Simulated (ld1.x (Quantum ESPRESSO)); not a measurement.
# Pseudopotential generation for S: TM, LDA (PW92)

Do these settings give a usable potential? It is generated, then checked for transferability, scattering, ghosts and hardness.

The numbers are computed with ld1.x (Quantum ESPRESSO) 7.5 (LDA (PW92), scalar-relativistic, spin-unpolarised reference atom).

## 1. The atom and the settings

Typed settings, in words:

| Item | Value |
| --- | --- |
| element | sulfur (S, Z = 16) |
| type | norm-conserving Troullier–Martins (Kleinman–Bylander form) |
| frozen core | [Ne] |
| valence charge | 6 |
| reference configuration | 3s1.5 3p4.5 |
| partial waves | 3s (bound): rc 1.40 bohr; 3p (bound): rc 1.15 bohr; 3d channel at 0.05 Ry: rc 1.20 bohr |
| local potential | all-electron potential smoothed inside 1.30 bohr (lloc = -1) |
| core correction | Bessel-smoothed model core, default radius (core density twice the valence density) |

The nodes and maxima of the atom's own shells, from an earlier all-electron run, set the scale for the radii.

All-electron outer shells of the reference configuration (LDA (PW92), scalar-relativistic, ld1.x):

| shell | level (eV) | outermost node (bohr) | outermost maximum (bohr) |
| --- | --- | --- | --- |
| 2s | -211.50 | 0.13 | 0.39 |
| 2p | -157.21 | – | 0.33 |
| 3s | -17.62 | 0.60 | 1.40 |
| 3p | -7.38 | 0.58 | 1.59 |

## 2. The generation run

S.in reads:

```
 &input
   title='S', zed=16., rel=1, dft='PW', iswitch=3,
   config='[Ne] 3s1.5 3p4.5 3d-2',
   nld=3, rlderiv=1.55, eminld=-3.0, emaxld=5.0, deld=0.02
 /
 &inputp
   pseudotype=2, tm=.true., lloc=-1, rcloc=1.30,
   nlcc=.true., new_core_ps=.true.,
   file_pseudopw='S.UPF', file_wfcaegen='ae.wfc', file_wfcncgen='nc.wfc', file_beta='beta', file_chi='chi'
 /
3
3S  1  0   1.50   0.00  1.40  1.40  0.0
3P  2  1   4.50   0.00  1.15  1.15  0.0
3D  3  2  -2.00   0.05  1.20  1.20  0.0
 &test
   configts(1)='3s1.5 3p4.5'
 /
```

On the command line:

```sh
$ ld1.x < S.in > S.out
```

The output, S.out (without the banner and most projector matrices):

```text
     Program LD1 v.7.5
     --------------------------- All-electron run ----------------------------

     S
     scalar relativistic calculation

     atomic number is 16.00
     dft =PW   lsd =0 sic =0 latt =0  beta=0.20 tr2=1.0E-14
     Exchange-correlation= PW
                           (   1   4   0   0   0   0   0)
     mesh =1151 r(mesh) =  99.72449 a.u. xmin = -7.00 dx = 0.01250
     1 Ry =  13.60569312 eV, c = 137.03599908

     n l     nl                  e(Ry)          e(Ha)          e(eV)
     1 0     1S 1( 2.00)      -176.2425       -88.1213     -2397.9015
     2 0     2S 1( 2.00)       -15.5447        -7.7723      -211.4959
     2 1     2P 1( 6.00)       -11.5544        -5.7772      -157.2062
     3 0     3S 1( 1.50)        -1.2954        -0.6477       -17.6248
     3 1     3P 1( 4.50)        -0.5426        -0.2713        -7.3825

     final scf error:  5.6E-15 reached in  27 iterations

     Etot =    -795.288699 Ry,    -397.644349 Ha,  -10820.453977 eV

     Ekin =     797.646331 Ry,     398.823165 Ha,   10852.531198 eV
     Encl =   -1898.132015 Ry,    -949.066008 Ha,  -25825.401709 eV
     Eh   =     353.571298 Ry,     176.785649 Ha,    4810.582577 eV
     Exc  =     -48.374312 Ry,     -24.187156 Ha,    -658.166043 eV

     normalization and overlap integrals

     s(1S/1S) =  1.000000  <r> =   0.0972  <r2> =    0.0127  r(max) =   0.0633
     s(2S/2S) =  1.000000  <r> =   0.4810  <r2> =    0.2754  r(max) =   0.3877
     s(2P/2P) =  1.000000  <r> =   0.4434  <r2> =    0.2460  r(max) =   0.3254
     s(3S/3S) =  1.000000  <r> =   1.6864  <r2> =    3.3158  r(max) =   1.4048
     s(3P/3P) =  1.000000  <r> =   2.0530  <r2> =    5.0809  r(max) =   1.5919

     ------------------------ End of All-electron run ------------------------

     --------------------- Generating NC pseudopotential ---------------------

      Generating local potential from pseudized AE potential:
      Matching radius rcloc =   1.3000

      Local pseudo, rcloc= 1.287 Estimated cut-off energy=    14.64 Ry

      Computing core charge for nlcc:

       r > 0.88 : true rho core
      Core charge pseudized with two Bessel functions
      Integrated core pseudo-charge :   4.83

      Wfc   3S  rcut= 1.387  Using Troullier-Martins method

      Wfc   3P  rcut= 1.136  Using Troullier-Martins method

      Wfc   3D  rcut= 1.194  Using Troullier-Martins method

     ------------------- End of pseudopotential generation -------------------

     [... the all-electron block is printed once more ...]


     Computing logarithmic derivative in   1.54293
     Computing logarithmic derivative in   1.54293
     Computing the partial wave expansion
     R is outside the sphere for l=    0 j= 0.00
     R is outside the sphere for l=    1 j= 0.00
     R is outside the sphere for l=    2 j= 0.00

     ---------------------- Testing the pseudopotential ----------------------

     S
     scalar relativistic calculation

     atomic number is 16.00   valence charge is  6.00
     dft =PW   lsd =0 sic =0 latt =0  beta=0.20 tr2=1.0E-14
     mesh =1151 r(mesh) =  99.72449 xmin = -7.00 dx = 0.01250

     n l     nl             e AE (Ry)        e PS (Ry)    De AE-PS (Ry)
     1 0     3S   1( 1.50)       -1.29540       -1.29541        0.00001
     2 1     3P   1( 4.50)       -0.54261       -0.54259       -0.00002

     eps = 1.5E-15  iter =  4

     Etot =    -795.288699 Ry,    -397.644349 Ha,  -10820.453977 eV
     Etotps =   -30.118327 Ry,     -15.059164 Ha,    -409.780721 eV

     Ekin =       7.870542 Ry,       3.935271 Ha,     107.084179 eV
     Encl =     -43.298479 Ry,     -21.649239 Ha,    -589.105817 eV
     Ehrt =      16.640224 Ry,       8.320112 Ha,     226.401775 eV
     Ecxc =     -14.831396 Ry,      -7.415698 Ha,    -201.791418 eV
     (Ecc =     -10.177796 Ry,      -5.088898 Ha,    -138.475972 eV)
     Epseu=       3.500782 Ry,       1.750391 Ha,      47.630561 eV

     ---------------------- End of pseudopotential test ----------------------
```

It took 1.2 s on 1 thread of Neoverse-V1, shared host. This counts the later configuration tests of the new file too.

Partial waves on a coarse radial grid (AE all-electron, PS pseudo):

```csv
r (bohr),3s AE,3s PS
0.070,0.1983,0.0244
0.140,-0.0421,0.0496
0.210,-0.2742,0.0765
0.280,-0.3956,0.1061
0.350,-0.4087,0.1393
0.420,-0.3429,0.1770
0.490,-0.2280,0.2201
0.560,-0.0879,0.2693
0.630,0.0600,0.3249
0.700,0.2043,0.3866
0.770,0.3376,0.4531
0.840,0.4560,0.5224
0.910,0.5575,0.5914
0.980,0.6418,0.6566
1.050,0.7094,0.7146
1.120,0.7614,0.7628
1.190,0.7992,0.7994
1.260,0.8243,0.8243
1.330,0.8383,0.8383
1.400,0.8428,0.8428
1.470,0.8392,0.8392
1.540,0.8289,0.8289
1.610,0.8132,0.8132
1.680,0.7931,0.7931
1.750,0.7696,0.7696
1.820,0.7436,0.7436
```

## 3. Testing the new file in other configurations

S.test.in reads:

```
 &input
   title='S', zed=16., rel=1, dft='PW', iswitch=2,
   config='[Ne] 3s1.5 3p4.5 3d-2'
 /
 &test
   file_pseudo='S.UPF', nconf=10,
   configts(1)='3s1.5 3p4.5',
   configts(2)='3s2 3p4',
   configts(3)='3s2 3p3',
   configts(4)='3s2 3p2',
   configts(5)='3s1 3p4',
   configts(6)='3s2 3p1',
   configts(7)='3s2 3p0',
   configts(8)='3s1 3p5',
   configts(9)='3s1.5 3p4.5', lsdts(9)=1,
   configts(10)='3s2 3p4', lsdts(10)=1
 /
```

On the command line:

```sh
$ ld1.x < S.test.in > S.test.out
```

S.test.out, the pseudopotential blocks:

```text
     ---------------------- Testing the pseudopotential ----------------------

     S
     scalar relativistic calculation

     atomic number is 16.00   valence charge is  6.00
     dft =PW   lsd =0 sic =0 latt =0  beta=0.20 tr2=1.0E-14
     mesh =1151 r(mesh) =  99.72449 xmin = -7.00 dx = 0.01250

     n l     nl             e AE (Ry)        e PS (Ry)    De AE-PS (Ry)
     1 0     3S   1( 1.50)       -1.29540       -1.29541        0.00001
     2 1     3P   1( 4.50)       -0.54261       -0.54259       -0.00002

     eps = 1.1E-15  iter =  4

     Etot =    -795.288699 Ry,    -397.644349 Ha,  -10820.453977 eV
     Etotps =   -30.118328 Ry,     -15.059164 Ha,    -409.780725 eV

     Ekin =       7.870541 Ry,       3.935271 Ha,     107.084171 eV
     Encl =     -43.298478 Ry,     -21.649239 Ha,    -589.105810 eV
     Ehrt =      16.640223 Ry,       8.320112 Ha,     226.401772 eV
     Ecxc =     -14.831396 Ry,      -7.415698 Ha,    -201.791417 eV
     (Ecc =     -10.177796 Ry,      -5.088898 Ha,    -138.475972 eV)
     Epseu=       3.500781 Ry,       1.750391 Ha,      47.630558 eV

     ---------------------- End of pseudopotential test ----------------------

     ---------------------- Testing the pseudopotential ----------------------

     S
     [...]
     n l     nl             e AE (Ry)        e PS (Ry)    De AE-PS (Ry)
     1 0     3S   1( 2.00)       -1.27013       -1.27046        0.00034
     2 1     3P   1( 4.00)       -0.52235       -0.52246        0.00011

     eps = 8.4E-15  iter =  8

     Etot =    -795.663844 Ry,    -397.831922 Ha,  -10825.558097 eV
     Etotps =   -30.493548 Ry,     -15.246774 Ha,    -414.885855 eV
     dEtot_ae =      -0.375146 Ry
     dEtot_ps =      -0.375220 Ry,   Delta E=       0.000074 Ry

     [...]
     ---------------------- End of pseudopotential test ----------------------

     ---------------------- Testing the pseudopotential ----------------------

     S
     [...]
     n l     nl             e AE (Ry)        e PS (Ry)    De AE-PS (Ry)
     1 0     3S   1( 2.00)       -2.03080       -2.02986       -0.00094
     2 1     3P   1( 3.00)       -1.24062       -1.23978       -0.00084

     eps = 6.9E-15  iter = 13

     Etot =    -794.792296 Ry,    -397.396148 Ha,  -10813.700069 eV
     Etotps =   -29.622203 Ry,     -14.811102 Ha,    -403.030609 eV
     dEtot_ae =       0.496403 Ry
     dEtot_ps =       0.496124 Ry,   Delta E=       0.000279 Ry

     [...]
     ---------------------- End of pseudopotential test ----------------------

     ---------------------- Testing the pseudopotential ----------------------

     S
     [...]
     n l     nl             e AE (Ry)        e PS (Ry)    De AE-PS (Ry)
     1 0     3S   1( 2.00)       -2.89564       -2.89203       -0.00361
     2 1     3P   1( 2.00)       -2.06333       -2.06028       -0.00305

     eps = 9.4E-15  iter =  7

     Etot =    -793.148161 Ry,    -396.574080 Ha,  -10791.330476 eV
     Etotps =   -27.979792 Ry,     -13.989896 Ha,    -380.684470 eV
     dEtot_ae =       2.140538 Ry
     dEtot_ps =       2.138535 Ry,   Delta E=       0.002003 Ry

     [...]
     ---------------------- End of pseudopotential test ----------------------

     ---------------------- Testing the pseudopotential ----------------------

     S
     [...]
     n l     nl             e AE (Ry)        e PS (Ry)    De AE-PS (Ry)
     1 0     3S   1( 1.00)       -2.07933       -2.07755       -0.00178
     2 1     3P   1( 4.00)       -1.28209       -1.28083       -0.00126

     eps = 3.4E-15  iter = 15

     Etot =    -793.998555 Ry,    -396.999277 Ha,  -10802.900679 eV
     Etotps =   -28.828764 Ry,     -14.414382 Ha,    -392.235310 eV
     dEtot_ae =       1.290144 Ry
     dEtot_ps =       1.289564 Ry,   Delta E=       0.000579 Ry

     [...]
     ---------------------- End of pseudopotential test ----------------------

     ---------------------- Testing the pseudopotential ----------------------

     S
     [...]
     n l     nl             e AE (Ry)        e PS (Ry)    De AE-PS (Ry)
     1 0     3S   1( 2.00)       -3.84269       -3.83532       -0.00738  !
     2 1     3P   1( 1.00)       -2.97041       -2.96407       -0.00633  !

     eps = 1.4E-16  iter =  7

     Etot =    -790.637824 Ry,    -395.318912 Ha,  -10757.175605 eV
     Etotps =   -25.473934 Ry,     -12.736967 Ha,    -346.590524 eV
     dEtot_ae =       4.650875 Ry
     dEtot_ps =       4.644394 Ry,   Delta E=       0.006480 Ry

     [...]
     ---------------------- End of pseudopotential test ----------------------

     ---------------------- Testing the pseudopotential ----------------------

     S
     [...]
     n l     nl             e AE (Ry)        e PS (Ry)    De AE-PS (Ry)
     1 0     3S   1( 2.00)       -4.85516       -4.84438       -0.01078  !
     2 1     3P   1( 0.00)       -3.94588       -3.93648       -0.00940  !

     eps = 1.4E-17  iter =  7

     Etot =    -787.184838 Ry,    -393.592419 Ha,  -10710.195335 eV
     Etotps =   -22.028731 Ry,     -11.014365 Ha,    -299.716151 eV
     dEtot_ae =       8.103861 Ry
     dEtot_ps =       8.089597 Ry,   Delta E=       0.014264 Ry

     [...]
     ---------------------- End of pseudopotential test ----------------------

     ---------------------- Testing the pseudopotential ----------------------

     S
     [...]
     n l     nl             e AE (Ry)        e PS (Ry)    De AE-PS (Ry)
     1 0     3S   1( 1.00)       -1.31970       -1.31938       -0.00032
     2 1     3P   1( 5.00)       -0.56213       -0.56198       -0.00015

     eps = 1.6E-15  iter =  9

     Etot =    -794.911104 Ry,    -397.455552 Ha,  -10815.316543 eV
     Etotps =   -29.740763 Ry,     -14.870382 Ha,    -404.643695 eV
     dEtot_ae =       0.377594 Ry
     dEtot_ps =       0.377565 Ry,   Delta E=       0.000030 Ry

     [...]
     ---------------------- End of pseudopotential test ----------------------

     ---------------------- Testing the pseudopotential ----------------------

     S
     [...]
     n l     nl             e AE (Ry)        e PS (Ry)    De AE-PS (Ry)
     1 0     3S   1( 1.00)       -1.35222       -1.35298        0.00076
     2 1     3P   1( 3.00)       -0.59174       -0.59195        0.00021
     1 0     3S   2( 0.50)       -1.21552       -1.21486       -0.00067
     2 1     3P   2( 1.50)       -0.47495       -0.47474       -0.00021

     eps = 3.8E-15  iter = 13

     Etot =    -795.349197 Ry,    -397.674598 Ha,  -10821.277098 eV
     Etotps =   -30.179173 Ry,     -15.089586 Ha,    -410.608563 eV
     dEtot_ae =      -0.060498 Ry
     dEtot_ps =      -0.060845 Ry,   Delta E=       0.000347 Ry

     [...]
     ---------------------- End of pseudopotential test ----------------------

     ---------------------- Testing the pseudopotential ----------------------

     S
     [...]
     n l     nl             e AE (Ry)        e PS (Ry)    De AE-PS (Ry)
     1 0     3S   1( 1.00)       -1.32022       -1.32119        0.00097
     2 1     3P   1( 3.00)       -0.56712       -0.56738        0.00027
     1 0     3S   2( 1.00)       -1.19486       -1.19471       -0.00015
     2 1     3P   2( 1.00)       -0.45619       -0.45622        0.00003

     eps = 9.1E-15  iter = 17

     Etot =    -795.719002 Ry,    -397.859501 Ha,  -10826.308548 eV
     Etotps =   -30.548827 Ry,     -15.274413 Ha,    -415.637959 eV
     dEtot_ae =      -0.430303 Ry
     dEtot_ps =      -0.430499 Ry,   Delta E=       0.000196 Ry

     [...]
     ---------------------- End of pseudopotential test ----------------------
```

Energies count from the reference configuration 3s1.5 3p4.5; the error is all-electron less pseudo. Spin-polarised rows fill open shells by Hund's rule and count from the unpolarised reference.

```tsv
valence configuration	charge	ΔE all-electron (eV)	error AE − PS (meV)
3s2 3p4	0	-5.104	+1.0
3s2 3p3	+1	6.754	+3.8
3s2 3p2	+2	29.124	+27
3s1 3p4	+1	17.553	+7.9
3s2 3p1	+3	63.278	+88
3s2 3p0	+4	110.259	+194
3s1 3p5	0	5.137	+0.4
3s1.5 3p4.5 (spin-polarised)	0	-0.823	+4.7
3s2 3p4 (spin-polarised)	0	-5.855	+2.7
```

## 4. Scattering by logarithmic derivatives

Taken from the files of the generation run. The phase is arctan(r·u′/u) with u = r·R, unwrapped, with energies in Ry. A pole is an energy at which the radial function vanishes at the test radius. The pseudo phase is shifted by a multiple of π to meet the all-electron one at the reference energy. Levels narrower than the energy grid can be missing from the poles. The last column is the largest difference on the grid between −1 and +1 Ry.

```tsv
channel	radius (bohr)	reference (Ry)	poles AE	poles PS	window around the reference with phases within 0.05 rad (Ry)	largest difference near zero (rad)
s	1.54	-1.30	3.91	2.71	below 2.3	0.021
p	1.54	-0.54	4.96	4.15	below 4.4	0.014
d	1.54	0.05	none	none	the whole range	0.001
```

Phases (rad) along the scan:

```csv
E (Ry),s AE,s PS,p AE,p PS
-3.00,0.817,0.809,1.061,1.055
-2.52,0.629,0.621,0.989,0.983
-2.04,0.336,0.332,0.887,0.882
-1.56,-0.076,-0.077,0.737,0.733
-1.08,-0.513,-0.513,0.505,0.503
-0.60,-0.847,-0.852,0.154,0.154
-0.12,-1.066,-1.075,-0.289,-0.291
0.36,-1.208,-1.224,-0.687,-0.696
0.84,-1.306,-1.327,-0.964,-0.978
1.32,-1.377,-1.405,-1.142,-1.161
1.80,-1.430,-1.468,-1.262,-1.284
2.28,-1.472,-1.523,-1.346,-1.371
2.76,-1.507,-1.577,-1.408,-1.438
3.24,-1.536,-1.638,-1.456,-1.490
3.72,-1.562,-1.726,-1.495,-1.535
4.20,-1.584,-1.917,-1.528,-1.575
4.68,-1.605,-2.863,-1.556,-1.611
```

## 5. Cutoff and ghost test in a Bessel basis

A separate test, outside the generator: the pseudo-atom's Hamiltonian at the reference potential is diagonalised in spherical Bessel functions j_l(qr) that vanish at 20 bohr, with q² up to the cutoff.

All-electron valence levels (Ry): 3s -1.2954, 3p -0.5426. The lowest levels of each channel (Ry) by cutoff; the last column sums, over occupied levels, occupation times the distance from the level at 400 Ry. A positive value at high cutoff is not a bound level.

```csv
cutoff (Ry),s #1,p #1,d #1,f #1,Σ f·Δε (mRy)
8,-1.1880,-0.4909,0.0719,0.1180,394.0
21,-1.2877,-0.5034,0.0716,0.1180,188.2
40,-1.2922,-0.5079,0.0715,0.1180,161.2
70,-1.2953,-0.5364,0.0714,0.1180,28.2
80,-1.2953,-0.5405,0.0714,0.1180,9.7
110,-1.2954,-0.5421,0.0714,0.1180,2.6
160,-1.2955,-0.5425,0.0714,0.1180,0.4
200,-1.2955,-0.5426,0.0714,0.1180,0.3
400,-1.2955,-0.5426,0.0714,0.1180,0.0
```

The sum stays within 10 mRy from 80 Ry and within 1 mRy from 160 Ry. The sum leaves out empty levels, which can need more. Ghost test: no level below the all-electron spectrum of its channel (s, p, d, f tested).

## 6. Summary of results

```
                                                quantity                  value
               cutoffs for 10 and 1 mRy, occupied levels       80 Ry and 160 Ry
                                            bound ghosts             none found
         largest test error (AE − PS), unpolarised tests  +194 meV, for 3s2 3p0
largest phase difference near zero energy, channels read              0.021 rad
```

In words: The worst unpolarised test, 3s2 3p0, is off by 194 meV on 110.3 eV; by total energies transferability rates as fair for so large an energy. That test lies far up in energy; among those under 40 eV, nearer to bonding, the largest error is 27 meV. It counts as hard, with 80 Ry needed at the looser tolerance. The slowest occupied level is 3p: taken alone it needs 90 Ry to come within 1 mRy, against 55 Ry for 3s. No bound ghost shows below the valence levels. Near zero energy the phases of the channels with partial waves agree within 0.021 rad.
